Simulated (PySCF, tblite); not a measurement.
# C3H2F6O: changes of charge, part 3 of 3

tblite 0.8.0 and PySCF 2.14.0. Atoms count from 0. Earlier steps stand in the parts before.

### 13 Harmonic vibrations (C₃H₂F₆O+ (doublet), FC(F)=[F+].O[CH]C(F)(F)F): PBE0-D3(BJ)/def2-SVP

What the job is given:

```
{"job": {"xc": "PBE0", "basis": "def2-SVP", "d3": "d3bj", "grid": 2, "kind": "hessian"}, "charge": 1, "multiplicity": 2}
O     -0.222864     0.413134     1.528554
C     -0.482941     0.115489     0.282513
C     -0.011298     1.244987    -0.684557
F     -0.922193     2.191069    -0.577287
F      1.163763     1.690356    -0.321292
F      0.022187     0.792048    -1.917391
C      0.565816    -1.368328    -0.111093
F      0.160468    -1.751765    -1.263987
F      0.260794    -2.182099     0.843006
F      1.777486    -0.957158    -0.080269
H     -0.805462    -0.023550     2.181395
H     -1.467980    -0.330423     0.050735
```

The log of the run:

```text
coarse grid: 12104 points
cycle   1  E = -787.5820678559  dE =  2.439e+00  |g| = 9.863e-01  |ddm| = 2.680e+00
cycle   2  E = -786.9668883541  dE =  6.152e-01  |g| = 1.690e+00  |ddm| = 1.850e+00
cycle   3  E = -787.9342161665  dE = -9.673e-01  |g| = 1.522e-01  |ddm| = 1.208e+00
cycle   4  E = -787.9397278734  dE = -5.512e-03  |g| = 1.057e-01  |ddm| = 1.883e-01
cycle   5  E = -787.9437097224  dE = -3.982e-03  |g| = 1.418e-02  |ddm| = 7.699e-02
cycle   6  E = -787.9437913590  dE = -8.164e-05  |g| = 7.646e-03  |ddm| = 1.671e-02
cycle   7  E = -787.9438177683  dE = -2.641e-05  |g| = 3.113e-03  |ddm| = 7.129e-03
cycle   8  E = -787.9438248613  dE = -7.093e-06  |g| = 1.318e-03  |ddm| = 5.470e-03
final grid: 125200 points
cycle   9  E = -788.0459182176  dE = -2.970e-05  |g| = 6.164e-03  |ddm| = 1.625e-02
cycle  10  E = -788.0458890230  dE =  2.919e-05  |g| = 1.089e-02  |ddm| = 1.180e-02
cycle  11  E = -788.0459328390  dE = -4.382e-05  |g| = 6.713e-04  |ddm| = 7.519e-03
cycle  12  E = -788.0459330174  dE = -1.784e-07  |g| = 2.814e-04  |ddm| = 7.253e-04
cycle  13  E = -788.0459330545  dE = -3.706e-08  |g| = 9.635e-05  |ddm| = 2.849e-04
cycle  14  E = -788.0459330615  dE = -7.067e-09  |g| = 4.954e-05  |ddm| = 1.653e-04
cycle  15  E = -788.0459330631  dE = -1.589e-09  |g| = 1.782e-05  |ddm| = 8.410e-05
cycle  16  E = -788.0459330633  dE = -1.623e-10  |g| = 5.259e-06  |ddm| = 2.408e-05
cycle  17  E = -788.0459330633  dE = -7.731e-12  |g| = 1.602e-06  |ddm| = 5.880e-06
converged SCF energy = -788.0459330633

mode    cm-1
  1      31.7
  2      80.6
  3     150.8
  4     180.6
  5     213.8
  6     248.0
  7     257.6
  8     291.0
  9     436.9
 10     491.2
 11     511.8
 12     549.3
 13     564.0
 14     583.4
 15     620.3
 16     706.9
 17     728.3
 18     856.8
 19    1002.7
 20    1103.5
 21    1164.8
 22    1213.4
 23    1308.8
 24    1330.0
 25    1358.9
 26    1434.6
 27    1467.2
 28    1485.0
 29    3095.7
 30    3703.8
ZPE 162.519  H(298)-E 189.883  G(298)-E 69.514 kJ/mol  S 403.72 J/(mol K)
```

It took 18 min on 1 thread of Intel Xeon Platinum 8259CL at 2.50GHz, shared host; peak memory 2.4 GiB.

Zero-point energy 162.52 kJ/mol (xTB gave 146.58).

### 14 Single point (C3H2F6O): wB97X-D3(BJ)/ma-def2-SVP

Geometry: PBE0-D3(BJ)/def2-SVP, that of another charge or spin state.

Settings changed since step 13:

```diff
@@ -1,2 +1,2 @@
-{"job": {"xc": "PBE0", "basis": "def2-SVP", "d3": "d3bj", "grid": 2, "kind": "hessian"}, "charge": 1, "multiplicity": 2}
+{"job": {"kind": "sp", "xc": "wB97X", "basis": "ma-def2-SVP", "d3": "d3bj", "grid": 2}, "charge": 0, "multiplicity": 1}
 O     -0.222864     0.413134     1.528554
```

The log of the run:

```text
coarse grid: 12104 points
cycle   1  E = -788.8540915876  dE =  2.235e+00  |g| = 1.308e+00  |ddm| = 4.200e+00
cycle   2  E = -788.8835605326  dE = -2.947e-02  |g| = 1.348e+00  |ddm| = 2.356e+00
cycle   3  E = -789.1701471160  dE = -2.866e-01  |g| = 7.999e-02  |ddm| = 1.142e+00
cycle   4  E = -789.1712740730  dE = -1.127e-03  |g| = 2.780e-02  |ddm| = 1.148e-01
cycle   5  E = -789.1714360988  dE = -1.620e-04  |g| = 1.099e-02  |ddm| = 4.398e-02
cycle   6  E = -789.1714591371  dE = -2.304e-05  |g| = 2.705e-03  |ddm| = 1.606e-02
cycle   7  E = -789.1714609456  dE = -1.809e-06  |g| = 7.211e-04  |ddm| = 5.980e-03
final grid: 125200 points
cycle   8  E = -789.2943770145  dE = -3.910e-05  |g| = 8.582e-03  |ddm| = 3.512e-02
cycle   9  E = -789.2943781084  dE = -1.094e-06  |g| = 8.327e-03  |ddm| = 1.087e-02
cycle  10  E = -789.2943883735  dE = -1.027e-05  |g| = 3.683e-04  |ddm| = 5.681e-03
cycle  11  E = -789.2943884025  dE = -2.905e-08  |g| = 1.439e-04  |ddm| = 6.189e-04
cycle  12  E = -789.2943884078  dE = -5.258e-09  |g| = 4.451e-05  |ddm| = 3.136e-04
converged SCF energy = -789.2943884078
```

It took 15 s on 1 thread of Intel Xeon Platinum 8259CL at 2.50GHz, shared host; peak memory 0.95 GiB.

### 15 Single point (C₃H₂F₆O+ (doublet), FC(F)=[F+].O[CH]C(F)(F)F): wB97X-D3(BJ)/ma-def2-SVP

Geometry: PBE0-D3(BJ)/def2-SVP.

Settings changed since step 14:

```diff
@@ -1,2 +1,2 @@
-{"job": {"kind": "sp", "xc": "wB97X", "basis": "ma-def2-SVP", "d3": "d3bj", "grid": 2}, "charge": 0, "multiplicity": 1}
+{"job": {"kind": "sp", "xc": "wB97X", "basis": "ma-def2-SVP", "d3": "d3bj", "grid": 2}, "charge": 1, "multiplicity": 2}
 O     -0.222864     0.413134     1.528554
```

The log of the run:

```text
final grid: 125200 points
cycle   1  E = -788.8997526787  dE = -2.733e-02  |g| = 2.199e-01  |ddm| = 7.161e-01
cycle   2  E = -788.9041774579  dE = -4.425e-03  |g| = 1.987e-01  |ddm| = 4.134e-01
cycle   3  E = -788.9180490842  dE = -1.387e-02  |g| = 2.829e-02  |ddm| = 1.859e-01
cycle   4  E = -788.9183481612  dE = -2.991e-04  |g| = 5.565e-03  |ddm| = 2.779e-02
cycle   5  E = -788.9183727556  dE = -2.459e-05  |g| = 3.290e-03  |ddm| = 1.071e-02
cycle   6  E = -788.9183818598  dE = -9.104e-06  |g| = 1.200e-03  |ddm| = 6.238e-03
cycle   7  E = -788.9183835321  dE = -1.672e-06  |g| = 5.005e-04  |ddm| = 2.719e-03
cycle   8  E = -788.9183839820  dE = -4.499e-07  |g| = 2.143e-04  |ddm| = 1.632e-03
cycle   9  E = -788.9183840637  dE = -8.166e-08  |g| = 9.274e-05  |ddm| = 7.030e-04
cycle  10  E = -788.9183840785  dE = -1.485e-08  |g| = 5.168e-05  |ddm| = 2.788e-04
cycle  11  E = -788.9183840832  dE = -4.732e-09  |g| = 2.526e-05  |ddm| = 1.688e-04
converged SCF energy = -788.9183840832
```

Run time: 34 s. Hardware: 1 thread of Intel Xeon Platinum 8259CL at 2.50GHz, shared host; peak memory 1.1 GiB.

### 16 Single point (C3H2F6O): wB97X-D3(BJ)/ma-def2-SVP in dichloromethane

Geometry: PBE0-D3(BJ)/def2-SVP.

What the job is given:

```
{"job": {"kind": "sp", "xc": "wB97X", "basis": "ma-def2-SVP", "d3": "d3bj", "grid": 2, "solvent": "dichloromethane"}, "charge": 0, "multiplicity": 1}
O     -1.238810     0.254237     1.016672
C     -0.458233    -0.021064    -0.091436
C      0.216037     1.287774    -0.499109
F     -0.704328     2.155991    -0.906133
F      0.886202     1.834377     0.503510
F      1.061684     1.077316    -1.508318
C      0.535971    -1.147126     0.207962
F      1.123078    -1.590324    -0.897781
F     -0.148583    -2.168561     0.747263
F      1.473384    -0.790132     1.073006
H     -1.701574    -0.550954     1.274043
H     -1.038656    -0.352371    -0.974758
```

The log of the run:

```text
final grid: 125200 points
cycle   1  E = -789.3598525115  dE = -9.085e-04  |g| = 1.838e-02  |ddm| = 2.442e-01
cycle   2  E = -789.3599098963  dE = -5.738e-05  |g| = 1.496e-02  |ddm| = 5.506e-02
cycle   3  E = -789.3599477663  dE = -3.787e-05  |g| = 2.907e-03  |ddm| = 1.561e-02
cycle   4  E = -789.3599507326  dE = -2.966e-06  |g| = 7.016e-04  |ddm| = 8.686e-03
cycle   5  E = -789.3599509718  dE = -2.392e-07  |g| = 2.113e-04  |ddm| = 3.265e-03
cycle   6  E = -789.3599509818  dE = -9.911e-09  |g| = 6.457e-05  |ddm| = 4.072e-04
converged SCF energy = -789.3599509818
```

Wall time 16 s (1 thread of Intel Xeon Platinum 8259CL at 2.50GHz, shared host); peak memory 1.1 GiB.

### 17 Single point (C₃H₂F₆O+ (doublet), FC(F)=[F+].O[CH]C(F)(F)F): wB97X-D3(BJ)/ma-def2-SVP in dichloromethane

Geometry: PBE0-D3(BJ)/def2-SVP.

What the job is given:

```
{"job": {"kind": "sp", "xc": "wB97X", "basis": "ma-def2-SVP", "d3": "d3bj", "grid": 2, "solvent": "dichloromethane"}, "charge": 1, "multiplicity": 2}
O     -0.222864     0.413134     1.528554
C     -0.482941     0.115489     0.282513
C     -0.011298     1.244987    -0.684557
F     -0.922193     2.191069    -0.577287
F      1.163763     1.690356    -0.321292
F      0.022187     0.792048    -1.917391
C      0.565816    -1.368328    -0.111093
F      0.160468    -1.751765    -1.263987
F      0.260794    -2.182099     0.843006
F      1.777486    -0.957158    -0.080269
H     -0.805462    -0.023550     2.181395
H     -1.467980    -0.330423     0.050735
```

The log of the run:

```text
final grid: 125200 points
cycle   1  E = -789.0132792854  dE = -2.229e-03  |g| = 1.966e-02  |ddm| = 2.316e-01
cycle   2  E = -789.0134627916  dE = -1.835e-04  |g| = 1.643e-02  |ddm| = 4.848e-02
cycle   3  E = -789.0135648546  dE = -1.021e-04  |g| = 3.910e-03  |ddm| = 1.623e-02
cycle   4  E = -789.0135949750  dE = -3.012e-05  |g| = 2.048e-03  |ddm| = 1.280e-02
cycle   5  E = -789.0136058984  dE = -1.092e-05  |g| = 1.080e-03  |ddm| = 7.069e-03
cycle   6  E = -789.0136104321  dE = -4.534e-06  |g| = 8.407e-04  |ddm| = 4.859e-03
cycle   7  E = -789.0136122797  dE = -1.848e-06  |g| = 2.207e-04  |ddm| = 4.539e-03
cycle   8  E = -789.0136123801  dE = -1.005e-07  |g| = 9.870e-05  |ddm| = 7.583e-04
cycle   9  E = -789.0136124161  dE = -3.592e-08  |g| = 6.018e-05  |ddm| = 5.374e-04
cycle  10  E = -789.0136124219  dE = -5.833e-09  |g| = 3.609e-05  |ddm| = 1.437e-04
converged SCF energy = -789.0136124219
```

It took 40 s on 1 thread of Intel Xeon Platinum 8259CL at 2.50GHz, shared host; peak memory 1.1 GiB.

### 18 Changes of charge: wB97X-D3(BJ)/ma-def2-SVP

This step combines the energies above: geometries from PBE0-D3(BJ)/def2-SVP, zero-point and thermal terms from PBE0-D3(BJ)/def2-SVP.

What the job is given:

```
{"job": {"kind": "rx", "dirs": [1], "geom": {"xc": "PBE0", "basis": "def2-SVP", "d3": "d3bj", "grid": 1}, "hess": 1, "level": {"xc": "wB97X", "basis": "ma-def2-SVP", "d3": "d3bj", "solvents": ["dichloromethane"]}}, "charge": 0, "multiplicity": 1}
O     -1.238810     0.254237     1.016672
C     -0.458233    -0.021064    -0.091436
C      0.216037     1.287774    -0.499109
F     -0.704328     2.155991    -0.906133
F      0.886202     1.834377     0.503510
F      1.061684     1.077316    -1.508318
C      0.535971    -1.147126     0.207962
F      1.123078    -1.590324    -0.897781
F     -0.148583    -2.168561     0.747263
F      1.473384    -0.790132     1.073006
H     -1.701574    -0.550954     1.274043
H     -1.038656    -0.352371    -0.974758
```

Output (the driver's rows laid out field by field):

```text
ionisation and electron attachment, wB97X-D3(BJ)/ma-def2-SVP // PBE0-D3(BJ)/def2-SVP

row 1
  change                  oxidation
  charge                  1
  multiplicity            2
  vertical_ev             12.4767
  vertical_s2             0.755
  formula                 C3H2F6O
  smiles                  FC(F)=[F+].O[CH]C(F)(F)F
  kept                    no
  pieces                  2
  point_group             C1
  adiabatic_electronic_ev 11.7636
  adiabatic_ev            11.7105
  free_energy_ev          11.6763
  s2                      0.756
  bonds_moved             1 6 1.532 1.859; 0 1 1.383 1.307; 6 8 1.343 1.291; 6 7 1.328 1.281
  spin_on                 0 O 0.343; 6 C 0.229; 1 C 0.158
  charge_moved            0 O 0.271; 7 F 0.117; 9 F 0.114; 8 F 0.11
  vertical_back_ev        10.2316
  relaxation_parent_ev    1.532
  relaxation_ion_ev       0.7132
  reorganisation_ev       2.2452
  solution                solvent dichloromethane, absolute_potential_v 9.3371, solvation_parent_kj -24.32, solvation_ion_kj -250.02
```

Run time: 62 min. Hardware: 1 thread of Intel Xeon Platinum 8259CL at 2.50GHz, shared host; peak memory 1.1 GiB.

Energy taken up on oxidation, or given off on reduction (eV; adiabatic with zero-point energy):

```tsv
change	product	vertical	adiabatic	free energy	reorganisation	⟨S²⟩
oxidation (multiplicity 2)	C3H2F6O (held by a long bond, 1.86 Å)	12.48	11.71	11.68	2.25	0.76
```

On oxidation to multiplicity 2 charge changes most on O0 (+0.27 e), F7 (+0.12 e), F9 (+0.11 e); the spin sits on O0 (0.34), C6 (0.23), C1 (0.16); the bond C1–C6 goes from 1.532 to 1.859 Å; the absolute potential is 9.34 V in dichloromethane.

### 19 Results

What follows sums up all 3 parts.

```
                                    quantity                                  value
   strongest single infrared mode (GFN2-xTB)                  1118 cm⁻¹, 432 km/mol
                zero-point energy (GFN2-xTB)                          36.0 kcal/mol
                                 point group                                     C1
        rotational constants (main isotopes)                   2.13, 1.07, 0.94 GHz
ionisation energy (wB97X-D3(BJ)/ma-def2-SVP)  vertical 12.48 eV, adiabatic 11.71 eV
```

What this shows: All 30 modes are real, so the xTB geometry is a minimum. The strongest single mode, at 1118 cm⁻¹, is carried by C6, C2, F7. Unscaled tight-binding wavenumbers are off by several per cent, some by more. Its intensities can rank the bands wrongly. The optimisation took 8 steps and gained 0.034 eV; among the close pairs (by a distance rule), C1–C6 changed most, from 1.545 to 1.532 Å (PBE0/def2-SVP). At wB97X-D3(BJ)/ma-def2-SVP, relaxation with the zero-point term after oxidation moves the energy taken up from 12.48 eV (vertical) to 11.71 eV (adiabatic, with zero-point energy).
